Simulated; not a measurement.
# C₃H₄Si: energies up the ladder, part 2 of 2

Wanted for C₃H₄Si: energies up the ladder.

Gaussian bases. Earlier steps stand in the parts before.

## (6) Single point, r2SCAN-D4/def2-TZVPP

The input, input.yaml:

```yaml
crystal:
  periodic: [false, false, false]
  atoms:
    - { symbol: C, position_ang: [-1.87570004, -0.75281125, -0.18644336] }
    - { symbol: C, position_ang: [-0.47206439, -0.30429095, -0.08462227] }
    - { symbol: C, position_ang: [0.74970486, -0.81416934, -0.29659669] }
    - { symbol: Si, position_ang: [0.85298696, 0.90286601, 0.27362367] }
    - { symbol: H, position_ang: [-2.42845165, -0.09944181, -0.86616488] }
    - { symbol: H, position_ang: [-1.96869797, -1.78446116, -0.53486265] }
    - { symbol: H, position_ang: [-2.36694255, -0.66352472, 0.78582057] }
    - { symbol: H, position_ang: [1.13371477, -1.77246676, -0.63007439] }
basis:
  gaussian: { orbitals: def2-TZVPP }
hamiltonian:
  xc: r2scan
  dispersion: d4
```

Launch:

```
$ dft run input.yaml --threads 4 --pin off --max-ram 10240MiB --backend cpu --events-out ev --progress --plain --runs-dir out
```

Output:

```text
Warning: RAYON_NUM_THREADS=4 ignored (pool sized by the plan → 4); use --threads N
Engine: dft, aarch64-unknown-linux-gnu
Functional definition: r2SCAN
  parameter k0 = 0.174
  parameter k1 = 0.065
  parameter a1 = 4.9479
  exchange = r2scan_x(k0 = k0, k1 = k1, a1 = a1)
  correlation = r2scan_c
1064 factors; their error is unknown
mean field evaluation 1: about -11036.9399 eV, gradient 7.2e1 eV
mean field evaluation 2: about -10978.3574 eV, gradient 1.5e2 eV
mean field evaluation 4: about -11049.8572 eV, gradient 1.2e1 eV
mean field evaluation 8: about -11050.2010 eV, gradient 1.6e-1 eV
mean field evaluation 16: about -11050.1719 eV, gradient 7.5e-4 eV
mean field -11050.17189991 eV, -406.0863272462 hartree, gradient 3.2e-5 eV, S^2 0.000000; 0 other end points of the search recorded, 0 dependent functions left out
reference -11050.17191088 eV, -406.0863276495 hartree; 18, 18 occupied and 173, 173 virtual orbitals, 1064 factors
Total energy: -11050.21117647 eV, -406.0877706330 hartree
```

Wall time 2.8 s (4 threads of Arm Neoverse V1, shared host); peak memory 0.22 GiB.

## (7) Single point, B3LYP-D4/def2-TZVPP

input.yaml: that of step 6 with these lines changed.

```diff
@@ -14,3 +14,3 @@
 hamiltonian:
-  xc: r2scan
+  xc: { name: B3LYP }
   dispersion: d4
```

Launch:

```
$ dft run input.yaml --threads 4 --pin off --max-ram 10240MiB --backend cpu --events-out ev --progress --plain --runs-dir out
```

Output:

```text
Warning: RAYON_NUM_THREADS=4 ignored (pool sized by the plan → 4); use --threads N
[... 1 set-up line as earlier in the session ...]
Functional definition: B3LYP
  parameter a0 = 0.2
  parameter ax = 0.72
  parameter ac = 0.81
  exchange = (1 - a0 - ax)*slater_x + ax*b88_x + a0*exact_x
  correlation = (1 - ac)*vwn_rpa_c + ac*lyp_c
1067 factors; their error is unknown
mean field evaluation 1: about -11041.1274 eV, gradient 7.0e1 eV
mean field evaluation 2: about -10999.3032 eV, gradient 1.3e2 eV
mean field evaluation 4: about -11053.4121 eV, gradient 9.3e0 eV
mean field evaluation 8: about -11053.6051 eV, gradient 2.6e-1 eV
mean field evaluation 16: about -11053.6084 eV, gradient 1.9e-4 eV
mean field -11053.60835310 eV, -406.2126145715 hartree, gradient 4.2e-5 eV, S^2 0.000000; 0 other end points of the search recorded, 0 dependent functions left out
reference -11053.60860459 eV, -406.2126238136 hartree; 18, 18 occupied and 173, 173 virtual orbitals, 1067 factors
Total energy: -11053.88173489 eV, -406.2226611670 hartree
```

Wall time 1.5 s (4 threads of Arm Neoverse V1, shared host); peak memory 0.29 GiB.

## (8) Single point, wB97M-V/def2-TZVPP

input.yaml: that of step 7 with these lines changed.

```diff
@@ -14,3 +14,2 @@
 hamiltonian:
-  xc: { name: B3LYP }
-  dispersion: d4
+  xc: { name: wB97M-V }
```

Launch:

```
$ dft run input.yaml --threads 4 --pin off --max-ram 10240MiB --backend cpu --events-out ev --progress --plain --runs-dir out
```

Output (excerpt; [...] marks lines left out):

```text
Warning: RAYON_NUM_THREADS=4 ignored (pool sized by the plan → 4); use --threads N
[...]
Functional definition: wB97M-V
[...]
  gx(w, u) = 1 - cx + cx01*u + cx10*w
  gss(w, u) = css00 + css04*u^4 + css10*w + css20*w^2 + css43*w^4*u^3
  gos(w, u) = cos00 + cos10*w + (cos20 + cos21*u)*w^2 + (cos60 + cos61*u)*w^6
[...]
      + integral(e_c_pw_mod_opposite_spin*gos(b97_w_opposite, b97_u_opposite)) + vv10(b, c)
1067 factors; their error is unknown
253 factors; integrals over basis functions are off by at most 1.5e-5 eV
[...]
mean field -11051.06640008 eV, -406.1191995211 hartree, gradient 5.0e-5 eV, S^2 0.000000; 0 other end points of the search recorded, 0 dependent functions left out
reference -11051.06644417 eV, -406.1192011413 hartree; 18, 18 occupied and 173, 173 virtual orbitals, 1067 factors
Total energy: -11051.06644417 eV, -406.1192011413 hartree
```

Run time: 4.9 s. Hardware: 4 threads of Arm Neoverse V1, shared host; peak memory 0.4 GiB.

## (9) Single point, B2PLYP/def2-TZVPP

input.yaml: that of step 8 with these lines changed.

```diff
@@ -14,2 +14,2 @@
 hamiltonian:
-  xc: { name: wB97M-V }
+  xc: { name: B2PLYP }
```

Launch:

```
$ dft run input.yaml --threads 4 --pin off --max-ram 10240MiB --backend cpu --events-out ev --progress --plain --runs-dir out
```

Output (excerpt; [...] marks lines left out):

```text
Warning: RAYON_NUM_THREADS=4 ignored (pool sized by the plan → 4); use --threads N
[...]
Functional definition: B2PLYP
[...]
1123 factors; integrals over basis functions are off by at most 1.0e-3 eV
[...]
mean field -11041.54126125 eV, -405.7691571254 hartree, gradient 8.2e-6 eV, S^2 0.000000; 0 other end points of the search recorded, 0 dependent functions left out
8 core orbitals not correlated: weight in the atoms' cores, before any rotation towards them, 1.000 or more for the frozen orbitals, at most 0.000 for the correlated occupied ones
reference -11041.54141884 eV, -405.7691629167 hartree; 10, 10 occupied and 173, 173 virtual orbitals, 1123 factors
second order -19.32758204 eV of doubles, -0.00000000 eV of singles
Total energy: -11046.75986599 eV, -405.9609373122 hartree
```

Wall time 3 s (4 threads of Arm Neoverse V1, shared host); peak memory 0.38 GiB.

## (10) Single point, LDA/def2-TZVPP

input.yaml: that of step 9 with these lines changed.

```diff
@@ -14,2 +14,2 @@
 hamiltonian:
-  xc: { name: B2PLYP }
+  xc: lda
```

Launch:

```
$ dft run input.yaml --threads 4 --pin off --max-ram 10240MiB --backend cpu --events-out ev --progress --plain --runs-dir out
```

Output:

```text
Warning: RAYON_NUM_THREADS=4 ignored (pool sized by the plan → 4); use --threads N
[... 1 set-up line as earlier in the session ...]
Functional definition: SPW92
  exchange = slater_x
  correlation = pw_c
1064 factors; their error is unknown
mean field evaluation 1: about -10974.5317 eV, gradient 8.2e1 eV
mean field evaluation 2: about -10880.6688 eV, gradient 1.8e2 eV
mean field evaluation 4: about -10990.5522 eV, gradient 2.2e1 eV
mean field evaluation 8: about -10991.7463 eV, gradient 3.7e-1 eV
mean field evaluation 16: about -10991.7154 eV, gradient 1.3e-4 eV
mean field -10991.71542913 eV, -403.9380915682 hartree, gradient 3.5e-5 eV, S^2 0.000000; 0 other end points of the search recorded, 0 dependent functions left out
reference -10991.71546503 eV, -403.9380928876 hartree; 18, 18 occupied and 173, 173 virtual orbitals, 1064 factors
Total energy: -10991.71546503 eV, -403.9380928876 hartree
```

Wall time 0.75 s (4 threads of Arm Neoverse V1, shared host); peak memory 0.19 GiB.

## (11) Single point, PBE0-D4/def2-SVP

input.yaml: that of step 10 with these lines changed.

```diff
@@ -12,4 +12,5 @@
 basis:
-  gaussian: { orbitals: def2-TZVPP }
+  gaussian: { orbitals: def2-SVP }
 hamiltonian:
-  xc: lda
+  xc: pbe0
+  dispersion: d4
```

Launch:

```
$ dft run input.yaml --threads 4 --pin off --max-ram 10240MiB --backend cpu --events-out ev --progress --plain --runs-dir out
```

Output:

```text
Warning: RAYON_NUM_THREADS=4 ignored (pool sized by the plan → 4); use --threads N
[... 2 set-up lines as earlier in the session ...]
  parameter a = 0.25
[... 2 set-up lines as earlier in the session ...]
  exchange = (1 - a)*pbe_x(kappa = kappa, mu = beta*pi^2/3) + a*exact_x
[... 1 set-up line as earlier in the session ...]
902 factors; their error is unknown
mean field evaluation 1: about -11032.1385 eV, gradient 5.1e1 eV
mean field evaluation 2: about -11017.2664 eV, gradient 8.5e1 eV
mean field evaluation 4: about -11039.4602 eV, gradient 4.0e0 eV
mean field evaluation 8: about -11039.4976 eV, gradient 1.3e-1 eV
mean field evaluation 16: about -11039.5493 eV, gradient 2.7e-5 eV
mean field -11039.54934325 eV, -405.6959554893 hartree, gradient 2.7e-5 eV, S^2 0.000000; 0 other end points of the search recorded, 0 dependent functions left out
reference -11039.54936820 eV, -405.6959564061 hartree; 18, 18 occupied and 62, 62 virtual orbitals, 902 factors
Total energy: -11039.69032261 eV, -405.7011363852 hartree
```

Run time: 0.62 s. Hardware: 4 threads of Arm Neoverse V1, shared host; peak memory 0.14 GiB.

## (12) Single point, PBE-D4/def2-SVP

input.yaml: that of step 11 with these lines changed.

```diff
@@ -14,3 +14,3 @@
 hamiltonian:
-  xc: pbe0
+  xc: pbe
   dispersion: d4
```

Launch:

```
$ dft run input.yaml --threads 4 --pin off --max-ram 10240MiB --backend cpu --events-out ev --progress --plain --runs-dir out
```

Output (excerpt; [...] marks lines left out):

```text
Warning: RAYON_NUM_THREADS=4 ignored (pool sized by the plan → 4); use --threads N
[... 6 set-up lines as earlier in the session ...]
902 factors; their error is unknown
mean field evaluation 1: about -11026.4154 eV, gradient 6.5e1 eV
mean field evaluation 2: about -10966.9011 eV, gradient 1.4e2 eV
mean field evaluation 4: about -11038.0195 eV, gradient 1.3e1 eV
mean field evaluation 8: about -11038.4560 eV, gradient 1.1e-1 eV
mean field evaluation 16: about -11038.3989 eV, gradient 2.3e-4 eV
mean field -11038.39886240 eV, -405.6536760977 hartree, gradient 4.6e-5 eV, S^2 0.000000; 0 other end points of the search recorded, 0 dependent functions left out
reference -11038.39889439 eV, -405.6536772732 hartree; 18, 18 occupied and 62, 62 virtual orbitals, 902 factors
Total energy: -11038.56690860 eV, -405.6598516816 hartree
```

Wall time 0.57 s (4 threads of Arm Neoverse V1, shared host); peak memory 0.11 GiB.

## (13) Single point, CCSD(T)/def2-TZVPP

input.yaml: that of step 12 with these lines changed.

```diff
@@ -12,5 +12,4 @@
 basis:
-  gaussian: { orbitals: def2-SVP }
-hamiltonian:
-  xc: pbe
-  dispersion: d4
+  gaussian: { orbitals: def2-TZVPP }
+correlation:
+  method: ccsd_t
```

Launch:

```
$ dft run input.yaml --threads 4 --pin off --max-ram 10240MiB --backend cpu --events-out ev --progress --plain --runs-dir out
```

Output (excerpt; [...] marks lines left out):

```text
Warning: RAYON_NUM_THREADS=4 ignored (pool sized by the plan → 4); use --threads N
[...]
Functional definition: HF
[...]
1123 factors; integrals over basis functions are off by at most 1.0e-3 eV
[...]
mean field -11016.24152392 eV, -404.8394089274 hartree, gradient 4.9e-6 eV, S^2 0.000000; 0 other end points of the search recorded, 0 dependent functions left out
8 core orbitals not correlated: weight in the atoms' cores, before any rotation towards them, 1.000 or more for the frozen orbitals, at most 0.000 for the correlated occupied ones
reference -11016.24152392 eV, -404.8394089274 hartree; 10, 10 occupied and 173, 173 virtual orbitals, 1123 factors
second order -15.69387303 eV of doubles, -0.00000000 eV of singles
cycle   1  -16.00331075 eV  change   -3.1e-1 eV  update   9.6e-2
[...]
cycle   9  -16.54571898 eV  change   -1.0e-5 eV  update   2.1e-5
perturbative correction -0.83834054 eV, -0.0308084468 hartree
Total energy: -11033.62558345 eV, -405.4782613318 hartree
```

Wall time 26 s (4 threads of Arm Neoverse V1, shared host); peak memory 2 GiB.

## (14) Single point, CCSD(T)/def2-QZVPP

input.yaml: that of step 13 with these lines changed.

```diff
@@ -12,3 +12,3 @@
 basis:
-  gaussian: { orbitals: def2-TZVPP }
+  gaussian: { orbitals: def2-QZVPP.json }
 correlation:
```

Launch:

```
$ dft run input.yaml --threads 4 --pin off --max-ram 10240MiB --backend cpu --events-out ev --progress --plain --runs-dir out
```

Output (excerpt; [...] marks lines left out):

```text
Warning: RAYON_NUM_THREADS=4 ignored (pool sized by the plan → 4); use --threads N
[...]
[... 1 set-up line as earlier in the session ...]
[...]
2140 factors; integrals over basis functions are off by at most 8.3e-4 eV
[...]
mean field -11016.60845488 eV, -404.8528933913 hartree, gradient 1.9e-6 eV, S^2 0.000000; 0 other end points of the search recorded, 0 dependent functions left out
8 core orbitals not correlated: weight in the atoms' cores, before any rotation towards them, 1.000 or more for the frozen orbitals, at most 0.000 for the correlated occupied ones
reference -11016.60845488 eV, -404.8528933913 hartree; 10, 10 occupied and 343, 343 virtual orbitals, 2140 factors
second order -16.71782085 eV of doubles, -0.00000000 eV of singles
cycle   1  -16.79893222 eV  change   -8.1e-2 eV  update   9.7e-2
[...]
cycle   9  -17.35858307 eV  change   -2.5e-5 eV  update   2.3e-5
perturbative correction -0.91318066 eV, -0.0335587704 hartree
Total energy: -11034.88021861 eV, -405.5243683236 hartree
```

Wall time 38 min (4 threads of Arm Neoverse V1, shared host); peak memory 5.9 GiB.

## (15) Extrapolation to the basis-set limit

CCSD(T)/CBS estimate, frozen core: CCSD(T) correlation extrapolated, from def2-TZVPP and def2-QZVPP: mean field -11016.6590 eV, total -11035.5883 eV. The exponents are 7.88 (mean field) and 2.97 (correlation).

## (16) The levels compared

```
             level  C1–C2 (Å)  C2–C3 (Å)  C2–Si4 (Å)  rotational constants (MHz)  dipole (D)  highest frequency (cm⁻¹)  CPU time
PBE0-D4/def2-TZVPP     1.4771     1.3408      1.8279       17654, 4477.8, 3651.1        1.63                      3180      62 s
```

Constants are for the commonest isotopes at the equilibrium geometry; times are CPU times of the relaxations.

## (17) Total energies

| level | energy (eV) | CPU time |
| --- | --- | --- |
| PBE-D4/def2-TZVPP | -11044.7992 | 4.2 s |
| r2SCAN-D4/def2-TZVPP | -11050.2112 | 9.8 s |
| B3LYP-D4/def2-TZVPP | -11053.8817 | 5.5 s |
| wB97M-V/def2-TZVPP | -11051.0664 | 19 s |
| B2PLYP/def2-TZVPP | -11046.7599 | 11 s |
| LDA/def2-TZVPP | -10991.7155 | 2.5 s |
| PBE0-D4/def2-SVP | -11039.6903 | 2.1 s |
| PBE-D4/def2-SVP | -11038.5669 | 1.9 s |
| CCSD(T)/def2-TZVPP | -11033.6256 | 1.7 min |
| CCSD(T)/def2-QZVPP | -11034.8802 | 2.5 h |
| CCSD(T)/CBS | -11035.5883 | - |

## (18) Results

What follows sums up all 2 parts.

```
                         quantity            value
      C1–C2 at PBE0-D4/def2-TZVPP          1.477 Å
      C2–C3 at PBE0-D4/def2-TZVPP          1.341 Å
     C2–Si4 at PBE0-D4/def2-TZVPP          1.828 Å
frequencies at PBE0-D4/def2-TZVPP  87 to 3180 cm⁻¹
            energy at CCSD(T)/CBS    -11035.588 eV
```

**Reading.** No mode is imaginary, so the geometry is a minimum. These totals serve in differences with atoms or fragments at the same level; alone they don't rank the methods.
